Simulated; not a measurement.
# Sb2O3: a trial structure relaxed, part 2 of 2

Aim: relax Sb2O3 from this start, Mg3P2 type (Pn-3m, No. 224), and see where it ends.

DFT PBE, scalar-relativistic, plane waves, PAW. The steps go on from the part before.

### Step 4. The relaxation

Contents of input.yaml:

```yaml
crystal:
  lattice:
    - [5.4112813085, 0.0, 0.0]
    - [0.0, 5.4112813085, 0.0]
    - [0.0, 0.0, 5.4112813085]
  atoms:
    - { symbol: Sb, position: [0.25, 0.25, 0.25] }
    - { symbol: Sb, position: [0.25, 0.75, 0.75] }
    - { symbol: Sb, position: [0.75, 0.75, 0.25] }
    - { symbol: Sb, position: [0.75, 0.25, 0.75] }
    - { symbol: O, position: [0.0, 0.5, 0.5] }
    - { symbol: O, position: [0.0, 0.5, 0.0] }
    - { symbol: O, position: [0.5, 0.0, 0.5] }
    - { symbol: O, position: [0.0, 0.0, 0.5] }
    - { symbol: O, position: [0.5, 0.0, 0.0] }
    - { symbol: O, position: [0.5, 0.5, 0.0] }
basis:
  ecutwfc: 420
kpoints:
  mp_grid: { grid: [8, 8, 8] }
hamiltonian:
  xc: pbe
scf:
  occupations: { method: gaussian, width: 0.1 }
output:
  forces: true
  stress: true
  eigenvalues: true
relax:
  adjacent_minimum: "off"
  f_tol: 0.01
  max_steps: 80
  cell: { stress_tol: 0.05 }
```

On the command line:

```console
dft run input.yaml --threads 1 --pin off --max-ram 2560MiB --backend cpu --events-out ev --progress --plain --runs-dir out
```

Output, cut to the lines that bear on the results:

```text
Warning: RAYON_NUM_THREADS=1 ignored (pool sized by the plan → 1); use --threads N
[...]
Pseudopotentials: kind: paw
Pseudopotential: Sb, paw, valence charge 15, recommended cutoff 420 eV (normal), Sb.paw
Pseudopotential: O, paw, valence charge 6, recommended cutoff 420 eV (normal), O.paw
Functional definition: PBE
[...]
Crystal: 10 atoms, lattice volume = 158.453 Å³
Basis set: ecut = 420 eV, 3071 PW (Γ), exchange–correlation on 80×80×80 points (8 copies of the dense FFT grid, shifted against one another)
Bands: 58, of which v1, the nominal top of the filled ones, is band 48 counted from 1 (47 counted from 0)
Symmetry: 48 space group operations
Space group: Pn-3m (ITA 224), of the structure as read, at distance tolerance 5.4e-5 Å
k-points: 35 of 512
[...]
SCF iter   1: F=—  HF=-29334.937831 eV  |F-HF|=—  |Δ(HF+E_count)|=         —  Δρ=4.69e-3  dr2=1.77e-2  ethr=1.77e-3  ⟨swp⟩=5.4  Hψ=7546  notcnv=0  defer=18
[...]
--- Relaxed structure (3 steps of the walk, 3 accepted, 1 SCFs on fresh bases) ---
  F+E_penalty+E_count = -29334.93619358 eV   max|allowed force component| = 2.131e-17 eV/Å   (the final SCF, on the basis selected at the relaxed cell)
  cell:  # Å, volume = 157.3616 Å³
    - [5.3988296416604244, 4.81482486096809e-35, 0.0]
    - [4.81482486096809e-35, 5.3988296416604244, 0.0]
    - [-2.2469182684517753e-34, 0.0, 5.3988296416604244]
  atoms:
    - { symbol: Sb, position: [0.25, 0.25, 0.25] }
    - { symbol: Sb, position: [0.25, 0.75, 0.75] }
    - { symbol: Sb, position: [0.75, 0.75, 0.25] }
    - { symbol: Sb, position: [0.75, 0.25, 0.75] }
    - { symbol: O, position: [3.151287790036478e-36, 0.5, 0.5] }
    - { symbol: O, position: [-7.970904410092259e-36, 0.5, -1.549692113217937e-35] }
    - { symbol: O, position: [0.5, 2.8268905175327198e-36, 0.5] }
    - { symbol: O, position: [-1.3902740250160913e-35, 1.4690562197670037e-35, 0.5] }
    - { symbol: O, position: [0.5, -1.2002699082638927e-35, 1.4532997808168212e-35] }
    - { symbol: O, position: [0.5, 0.5, -2.8917699720334714e-36] }
```

Run time: 44 s. Hardware: 1 thread of Intel Xeon 6975P-C (Granite Rapids), shared host; peak memory 0.59 GiB.

The steps of the relaxation:

```
step  energy from step 1 (eV/cell)  largest force component (eV/Å)  pressure (GPa)  volume (Å³)
   1                        0.0000                          0.0000           -0.80       158.45
   2                       -0.0071                          0.0000            0.35       156.89
   3                       -0.0061                          0.0000            0.00       157.36
   4                       -0.0028                          0.0000           -0.03       157.36
```

Step 1 is the start. Step 4 repeats the geometry before it on a plane-wave basis chosen anew for that cell, so its energy need not be comparable with the rows above.

|  | before | after | change |
| --- | --- | --- | --- |
| a (Å) | 5.411 | 5.399 | -0.2 % |
| b (Å) | 5.411 | 5.399 | -0.2 % |
| c (Å) | 5.411 | 5.399 | -0.2 % |
| volume (Å³/atom) | 15.85 | 15.74 | -0.7 % |
| shortest distance (Å) | 2.343 | 2.338 | -0.2 % |
| space group (0.01 Å) | Pn-3m | Pn-3m | same |

Forces and stress were held to the start's 48 operations: a distortion of lower symmetry was not tested.

### Step 5. Results

What follows sums up all 2 parts. Changes of volume or cell count from the first structure of part 1.

Formation energies count from the elements, computed with the same settings in runs not shown here.

| quantity | value |
| --- | --- |
| cell | a = 5.399 Å, b = 5.399 Å, c = 5.399 Å, α = 90.00°, β = 90.00°, γ = 90.00° |
| space group | Pn-3m (No. 224) |
| volume | 15.74 Å³/atom |
| gap on the mesh | none (metal) |
| formation energy from the elements | -0.716 eV/atom |

What this shows: The space group stayed Pn-3m, and from the first guess the volume went from 17.80 to 15.74 Å³/atom. With -0.72 eV/atom it lies under the elements, which doesn't yet make it stable against other compounds of them. The runs treat Sb without spin-orbit coupling.
